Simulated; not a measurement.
# CuH2: the cost of one run

Program: an electronic-structure code. Level of theory: DFT PBE+D3(BJ), scalar-relativistic, plane waves, PAW. These are calculated values, not measurements.

**1. The starting structure**

It takes space group R3m (No. 160, trigonal). Conventional cell: a = 2.926 Å, b = 2.926 Å, c = 15.164 Å, α = 90.00°, β = 90.00°, γ = 120.00°. Cu (site symmetry 3m) has 6 H at 2.20 Å as nearest neighbours. H (site symmetry 3m) has 3 Cu at 2.20 Å as nearest neighbours.

Coordinates:

```
Cu H
1.0
     1.46300    0.84466    5.05470
    -1.46300    0.84466    5.05470
     0.00000   -1.68933    5.05470
Cu H
1 2
Direct
  0.57373 0.57373 0.57373
  0.00000 0.00000 0.00000
  0.81412 0.81412 0.81412
```

Recipe of the guess: close-packed anion layers stacked AB|B, with sites between them filled layer by layer (R3m, No. 160). Lengths come from tabulated atomic sizes and are only a guess.

**2. A first look at the guess**

input.yaml

```yaml
crystal:
  lattice:
    - [1.463, 0.84466344, 5.05470216]
    - [-1.463, 0.84466344, 5.05470216]
    - [0.0, -1.68932689, 5.05470216]
  atoms:
    - { symbol: Cu, position: [0.57372897, 0.57372897, 0.57372897] }
    - { symbol: H, position: [0.0, 0.0, 0.0] }
    - { symbol: H, position: [0.81412461, 0.81412461, 0.81412461] }
basis:
  ecutwfc: 420
kpoints:
  mp_grid: { grid: [6, 6, 6] }
hamiltonian:
  xc: pbe
  dispersion: d3bj
scf:
  occupations: { method: gaussian, width: 0.1 }
  lower_state_search: "off"
output:
  forces: true
  stress: true
  eigenvalues: true
```

Started as:

```sh
$ dft run input.yaml --threads 1 --pin off --max-ram 2560MiB --backend cpu --events-out ev --progress --plain --runs-dir out
```

Q: Estimate wall time and peak memory on 1 thread of Arm Neoverse V2, shared host.

About 1.4 s, with a peak of 0.28 GiB.
